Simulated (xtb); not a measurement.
# triplet AlNH2F2: a chain of runs

Wanted: a geometry optimisation (triplet AlNH2F2, GFN1-xTB), then vibrational wavenumbers (triplet AlNH2F2, GFN1-xTB) of AlF2H2N. 

The calculation is run with xtb 6.7.1.

3 further runs of the same task are left out: 3 set aside as unsound or not needed.

### Step 1. Starting point

AlNH2F2: 6 atoms, total charge 0, spin state triplet. As SMILES of the parent species, `[NH2][Al]([F])[F]`. The shape comes from a force field and isn't a relaxed structure. That shape belongs to the parent species and isn't relaxed for this state. The run starts from this shape.

Bond lengths: N1–Al2 1.848 Å, Al2–F3 1.769 Å, Al2–F4 1.766 Å, N1–H5 1.032 Å, N1–H6 1.074 Å. Angles: N1–Al2–F3 119.1°, N1–Al2–F4 122.4°, F3–Al2–F4 118.5°, Al2–N1–H5 111.2°, Al2–N1–H6 110.6°, H5–N1–H6 103.9°.

### Step 2. A geometry optimisation at GFN1-xTB (GBSA acetonitrile) (run 1)

Input file mol.coord:

```
$coord
     -1.264982667824      1.656911866072     -0.035715823755  n
      0.391551253022     -1.404444455822      0.245664396201  al
      3.140157901291     -1.598897274046      2.139736890914  f
     -0.605846195555     -4.133020007169     -1.398208359611  f
     -0.313883509300      3.064946801531      0.923131211880  h
     -1.267628284399      2.293371624846     -1.961913662586  h
$end
```

Run with:

```console
$ xtb mol.coord -c 0 --uhf 2 --opt vtight --gbsa acetonitrile --gfn 1 --pop > mol.out 2> xtb.err
```

Log:

```text
* xtb version 6.7.1
   ID    Z sym.   atoms
    1    7 n      1
    2   13 al     2
    3    9 f      3, 4
    4    1 h      5, 6

           -------------------------------------------------
          |                Calculation Setup                |
           -------------------------------------------------

          program call               : xtb mol.coord -c 0 --uhf 2 --opt vtight --gbsa acetonitrile --gfn 1 --pop
          coordinate file            : mol.coord
          omp threads                :                     1

           -------------------------------------------------
          |                 G F N 1 - x T B                 |
           -------------------------------------------------

      * Hamiltonian:
        H0-scaling (s, p, d)           1.850000    2.250000    2.000000
        zeta-weighting                 0.000000
      * Dispersion:
        s8                             2.400000
        a1                             0.630000
        a2                             5.000000
        s9                             0.000000
      * Repulsion:
        kExp                           1.500000
        rExp                           1.000000
      * Coulomb:
        alpha                          2.000000
        third order                    atomic
        anisotropic                    false
      * Halogen bond correction:
        rad-scale                      1.300000
        damping                        0.440000

      * Solvation model:               GBSA
        Solvent                        acetonitrile
        Parameter file                 internal GFN1-xTB/GBSA
        Dielectric constant                3.7500E+01
        Reference state                gsolv [1 M gas/solution]
        Free energy shift                  4.2202E-03 Eh       2.6482E+00 kcal/mol
        Temperature                        2.9815E+02 K
        Density                            7.8600E-01 kg/L
        Solvent mass                       4.1050E+01 g/mol
        Interaction kernel             Still
        Born radius scaling (c1)           1.4775E+00
        Born radii integrator          GBOBC
        Born offset                        1.6583E-02 a0       3.1337E-02 AA
        H-bond correction              true
        Ion screening                  false
        Surface tension                    1.0000E-05 Eh       1.5569E+01 dyn/cm
        Grid points                               230 per atom

          ...................................................
          :                      SETUP                      :
          :.................................................:
          :  # basis functions                  26          :
          :  # atomic orbitals                  25          :
          :  # shells                           13          :
          :  # electrons                        24          :
          :  # halogen bonds                     0          :
          :  max. iterations                   250          :
          :  Hamiltonian                  GFN1-xTB          :
          :  restarted?                      false          :
          :  GBSA solvation                   true          :
          :  PC potential                    false          :
          :  electronic temp.          300.0000000     K    :
          :  accuracy                    1.0000000          :
          :  -> integral cutoff          0.2500000E+02      :
          :  -> integral neglect         0.1000000E-07      :
          :  -> SCF convergence          0.1000000E-05 Eh   :
          :  -> wf. convergence          0.2000000E-04 e    :
          :  Broyden damping             0.4000000          :
          :  net charge                          0          :
          :  unpaired electrons                  2          :
          ...................................................

 iter      E             dE          RMSdq      gap      omega  full diag
   1    -15.8352136 -0.158352E+02  0.499E+00    5.28       0.0  T
   2    -15.8957742 -0.605605E-01  0.301E+00    4.49       1.0  T
   3    -15.8965198 -0.745619E-03  0.177E+00    4.63       1.0  T
[... 10 lines of this table left out ...]
  14    -15.9013394 -0.526423E-10  0.378E-05    4.51    1081.3  T

   *** convergence criteria satisfied after 14 iterations ***

         #    Occupation            Energy/Eh            Energy/eV
      -------------------------------------------------------------
         1        2.0000           -0.8187173             -22.2784
       ...           ...                  ...                  ...
         7        2.0000           -0.5248728             -14.2825
         8        2.0000           -0.5223239             -14.2132
         9        2.0000           -0.5151970             -14.0192
[... 8 lines of this table left out ...]
        18                         -0.0093022              -0.2531
       ...                                ...                  ...
        25                          0.7466493              20.3174
      -------------------------------------------------------------
                  HL-Gap            0.1658092 Eh            4.5119 eV
             Fermi-level           -0.3784986 Eh          -10.2995 eV

 transition dipole moment (au) for excitation:          12          13
     X       Y       Z
  -0.5715   0.8615  -0.0682  total (au/Debye):    1.036   2.633
 dE (eV)             :    4.141
 oscillator strength :  0.15400E+00

[... 58 lines left out ...]
          :   grad. convergence          0.2000000E-03 Eh/α :
[... 60 lines left out ...]
 * total energy  :   -15.8941658 Eh     change       -0.1485641E-01 Eh
[... 52 lines left out ...]
 * total energy  :   -15.9052564 Eh     change       -0.5511199E-02 Eh
[... 52 lines left out ...]
 * total energy  :   -15.9083213 Eh     change       -0.7490925E-03 Eh
[... 54 lines left out ...]
 * total energy  :   -15.9105442 Eh     change       -0.5698491E-03 Eh
[... 53 lines left out ...]
 * total energy  :   -15.9108504 Eh     change       -0.5244632E-04 Eh
[... 54 lines left out ...]
 * total energy  :   -15.9108870 Eh     change       -0.4263333E-05 Eh
[... 64 lines left out ...]
 * total energy  :   -15.9108947 Eh     change       -0.1161274E-05 Eh
[... 51 lines left out ...]
 * total energy  :   -15.9108992 Eh     change       -0.1963863E-05 Eh
[... 51 lines left out ...]
 * total energy  :   -15.9109032 Eh     change       -0.1438507E-05 Eh
[... 50 lines left out ...]
 * total energy  :   -15.9109069 Eh     change       -0.1017252E-05 Eh
[... 51 lines left out ...]
 * total energy  :   -15.9109098 Eh     change       -0.1077720E-05 Eh
[... 52 lines left out ...]
 * total energy  :   -15.8971289 Eh     change        0.1378455E-01 Eh
[... 50 lines left out ...]
 * total energy  :   -15.9107553 Eh     change       -0.1847958E-03 Eh
[... 54 lines left out ...]
 * total energy  :   -15.9109233 Eh     change       -0.1014585E-04 Eh
[... 62 lines left out ...]
 * total energy  :   -15.9109330 Eh     change       -0.1294036E-05 Eh
[... 50 lines left out ...]
 * total energy  :   -15.9109347 Eh     change       -0.3669751E-06 Eh
[... 50 lines left out ...]
 * total energy  :   -15.9109361 Eh     change       -0.5120150E-06 Eh
[... 50 lines left out ...]
 * total energy  :   -15.9109377 Eh     change       -0.5189423E-06 Eh
[... 48 lines left out ...]
 * total energy  :   -15.9109390 Eh     change       -0.3905006E-06 Eh
[... 48 lines left out ...]
 * total energy  :   -15.9109401 Eh     change       -0.3388416E-06 Eh
[... 50 lines left out ...]
 * total energy  :   -15.9109410 Eh     change       -0.3284737E-06 Eh
[... 50 lines left out ...]
 * total energy  :   -15.9109422 Eh     change       -0.4058880E-06 Eh
[... 59 lines left out ...]
 * total energy  :   -15.9109430 Eh     change       -0.1901450E-06 Eh
[... 47 lines left out ...]
 * total energy  :   -15.9109435 Eh     change       -0.1919415E-06 Eh
[... 47 lines left out ...]
 * total energy  :   -15.9109441 Eh     change       -0.1991408E-06 Eh
[... 47 lines left out ...]
 * total energy  :   -15.9109447 Eh     change       -0.2115642E-06 Eh
[... 47 lines left out ...]
 * total energy  :   -15.9109454 Eh     change       -0.2236903E-06 Eh
[... 47 lines left out ...]
 * total energy  :   -15.9109461 Eh     change       -0.2267596E-06 Eh
[... 47 lines left out ...]
 * total energy  :   -15.9109468 Eh     change       -0.2260134E-06 Eh
[... 47 lines left out ...]
 * total energy  :   -15.9109474 Eh     change       -0.2255823E-06 Eh
[... 58 lines left out ...]
 * total energy  :   -15.9109481 Eh     change       -0.2287803E-06 Eh
[... 47 lines left out ...]
 * total energy  :   -15.9109486 Eh     change       -0.1578888E-06 Eh
[... 47 lines left out ...]
 * total energy  :   -15.9109491 Eh     change       -0.1638316E-06 Eh
[... 47 lines left out ...]
 * total energy  :   -15.9109496 Eh     change       -0.1569252E-06 Eh
[... 47 lines left out ...]
 * total energy  :   -15.9109500 Eh     change       -0.1507492E-06 Eh
[... 47 lines left out ...]
 * total energy  :   -15.9109505 Eh     change       -0.1476979E-06 Eh
[... 47 lines left out ...]
 * total energy  :   -15.9109509 Eh     change       -0.1485793E-06 Eh
[... 47 lines left out ...]
 * total energy  :   -15.9109514 Eh     change       -0.1468907E-06 Eh
[... 47 lines left out ...]
 * total energy  :   -15.9109518 Eh     change       -0.1427825E-06 Eh
[... 47 lines left out ...]
 * total energy  :   -15.9109522 Eh     change       -0.1303484E-06 Eh
[... 58 lines left out ...]
 * total energy  :   -15.9109525 Eh     change       -0.1032143E-06 Eh
[... 47 lines left out ...]
 * total energy  :   -15.9109528 Eh     change       -0.9900320E-07 Eh
[... 23 lines left out ...]
 final structure:
[... 49 lines left out ...]
          :  -> wf. convergence          0.2000000E-04 e    :
[... 5 lines left out ...]
 iter      E             dE          RMSdq      gap      omega  full diag
   1    -15.9538979 -0.159539E+02  0.351E-06    6.67       0.0  T
   2    -15.9538979 -0.177636E-14  0.160E-06    6.67   25567.5  T
   3    -15.9538979 -0.532907E-14  0.704E-07    6.67   57958.0  T

   *** convergence criteria satisfied after 3 iterations ***

         #    Occupation            Energy/Eh            Energy/eV
      -------------------------------------------------------------
         1        2.0000           -0.8069322             -21.9577
       ...           ...                  ...                  ...
         7        2.0000           -0.5150233             -14.0145
         8        2.0000           -0.5123509             -13.9418
         9        2.0000           -0.5045814             -13.7304
[... 8 lines of this table left out ...]
        18                         -0.0248769              -0.6769
       ...                                ...                  ...
        25                          0.5007281              13.6255
      -------------------------------------------------------------
                  HL-Gap            0.2451569 Eh            6.6711 eV
             Fermi-level           -0.3790406 Eh          -10.3142 eV

 transition dipole moment (au) for excitation:          12          13
     X       Y       Z
  -0.1109   0.1895  -0.0004  total (au/Debye):    0.220   0.558
 dE (eV)             :    1.947
 oscillator strength :  0.32527E-02

 SCC (total)                   0 d,  0 h,  0 min,  0.007 sec
 SCC setup                      ...        0 min,  0.000 sec (  3.225%)
 Dispersion                     ...        0 min,  0.000 sec (  0.363%)
 classical contributions        ...        0 min,  0.000 sec (  0.128%)
 integral evaluation            ...        0 min,  0.001 sec ( 21.248%)
 iterations                     ...        0 min,  0.001 sec (  8.464%)
 molecular gradient             ...        0 min,  0.002 sec ( 35.151%)
 printout                       ...        0 min,  0.002 sec ( 31.084%)

         :::::::::::::::::::::::::::::::::::::::::::::::::::::
         ::                     SUMMARY                     ::
         :::::::::::::::::::::::::::::::::::::::::::::::::::::
         :: total energy             -15.910952836513 Eh    ::
         :: total w/o Gsasa/hb       -15.904126942116 Eh    ::
         :: gradient norm              0.000041959148 Eh/a0 ::
         :: HOMO-LUMO gap              6.671058539988 eV    ::
         ::.................................................::
         :: SCC energy               -15.953897929757 Eh    ::
         :: -> electrostatic           0.072754663641 Eh    ::
         :: -> Gsolv                  -0.018375733204 Eh    ::
         ::    -> Gelec               -0.011549838807 Eh    ::
         ::    -> Gsasa               -0.008523808388 Eh    ::
         ::    -> Ghb                 -0.002522273271 Eh    ::
         ::    -> Gshift               0.004220187262 Eh    ::
         :: repulsion energy           0.044044135205 Eh    ::
         :: dispersion energy         -0.001099041960 Eh    ::
         :: halogen bond corr.         0.000000000000 Eh    ::
         :: add. restraining           0.000000000000 Eh    ::
         :: total charge               0.000000000497 e     ::
         :::::::::::::::::::::::::::::::::::::::::::::::::::::

           -------------------------------------------------
          |                Property Printout                |
           -------------------------------------------------

    * Orbital Energies and Occupations

         #    Occupation            Energy/Eh            Energy/eV
      -------------------------------------------------------------
         1        2.0000           -0.8069322             -21.9577
         2        2.0000           -0.7977233             -21.7072
         3        2.0000           -0.7952873             -21.6409
[... 21 lines of this table left out ...]
        25                          0.5007281              13.6255
      -------------------------------------------------------------
                  HL-Gap            0.2451569 Eh            6.6711 eV
             Fermi-level           -0.3790406 Eh          -10.3142 eV

  Mulliken/CM5 charges         n(s)   n(p)   n(d)
     1n    -0.28528 -0.67267   1.564  3.721  0.000
     2al    0.49561  0.48693   1.274  0.865  0.365
     3f    -0.37015 -0.35707   1.795  5.575  0.000
     4f    -0.36807 -0.35499   1.796  5.572  0.000
     5h     0.26408  0.44903   0.736  0.000  0.000
     6h     0.26380  0.44876   0.736  0.000  0.000

Wiberg/Mayer (AO) data.
largest (>0.10) Wiberg bond orders for each atom

 ---------------------------------------------------------------------------
     #   Z sym  total        # sym  WBO       # sym  WBO       # sym  WBO
 ---------------------------------------------------------------------------
     1   7 n    2.522 --     6 h    0.913     5 h    0.913     2 al   0.524
     2  13 al   2.509 --     3 f    0.981     4 f    0.977     1 n    0.524
     3   9 f    1.109 --     2 al   0.981
     4   9 f    1.113 --     2 al   0.977
     5   1 h    0.933 --     1 n    0.913
     6   1 h    0.933 --     1 n    0.913
 ---------------------------------------------------------------------------

Topologies differ in total number of bonds
Writing topology from bond orders to xtbtopo.mol

 dipole moment from electron density (au)
     X       Y       Z
  -1.5238   1.8888   0.2712  total (Debye):    6.207

           -------------------------------------------------
          |                Geometry Summary                 |
           -------------------------------------------------

      molecular mass/u    :       81.0009296
   center of mass at/Å    :        0.2161125      -0.7733687       0.2156373
  moments of inertia/u·Å² :        0.8566515E+02   0.8928567E+02   0.1437294E+03
rotational constants/cm⁻¹ :        0.1967852E+00   0.1888056E+00   0.1172873E+00

 * 2 selected distances

     #   Z          #   Z                                           value/Å
     1   7 n        5   1 h                                       1.0163985 (max)
     1   7 n        6   1 h                                       1.0162468 (min)

 * 1 distinct bonds (by element types)

   Z      Z             #   av. dist./Å        max./Å        min./Å
   1 H    7 N           2     1.0163226     1.0163985     1.0162468

optimized geometry written to: xtbopt.coord

           -------------------------------------------------
          | TOTAL ENERGY              -15.910952836513 Eh   |
          | GRADIENT NORM               0.000041959148 Eh/α |
          | HOMO-LUMO GAP               6.671058539988 eV   |
           -------------------------------------------------

------------------------------------------------------------------------
------------------------------------------------------------------------
 total:
 * wall-time:     0 d,  0 h,  0 min,  0.650 sec
 *  cpu-time:     0 d,  0 h,  0 min,  0.650 sec
 * ratio c/w:     1.000 speedup
 SCF:
 * wall-time:     0 d,  0 h,  0 min,  0.009 sec
 *  cpu-time:     0 d,  0 h,  0 min,  0.009 sec
 * ratio c/w:     1.000 speedup
 ANC optimizer:
 * wall-time:     0 d,  0 h,  0 min,  0.635 sec
 *  cpu-time:     0 d,  0 h,  0 min,  0.635 sec
 * ratio c/w:     1.000 speedup
```

Standard error:

```text
normal termination of xtb
```

It took 0.68 s on 1 thread of Intel Xeon Platinum 8259CL at 2.50GHz (Skylake/Cascade Lake), shared host.

Steps, from the record of the run:

```
step  energy from the first frame kept (eV)
   0                                 0.0000
   6                                -1.1564
  12                                -1.2784
  18                                -1.2825
  24                                -1.2828
  30                                -1.2830
  36                                -1.2429
  42                                -1.2835
  48                                -1.2837
  54                                -1.2838
  60                                -1.2839
  66                                -1.2839
  72                                -1.2839
  78                                -1.2840
  84                                -1.2840
  90                                -1.2841
  96                                -1.2841
 102                                -1.2841
 108                                -1.2841
 114                                -1.2842
 120                                -1.2842
 125                                -1.2842
```

After the run. Bond lengths: N1–Al2 2.104 Å, Al2–F3 1.737 Å, Al2–F4 1.738 Å, N1–H5 1.016 Å, N1–H6 1.016 Å. Angles: N1–Al2–F3 92.4°, N1–Al2–F4 92.0°, F3–Al2–F4 105.1°, Al2–N1–H5 123.4°, Al2–N1–H6 123.8°, H5–N1–H6 106.7°.

(Part 1 of 2 ends here.)
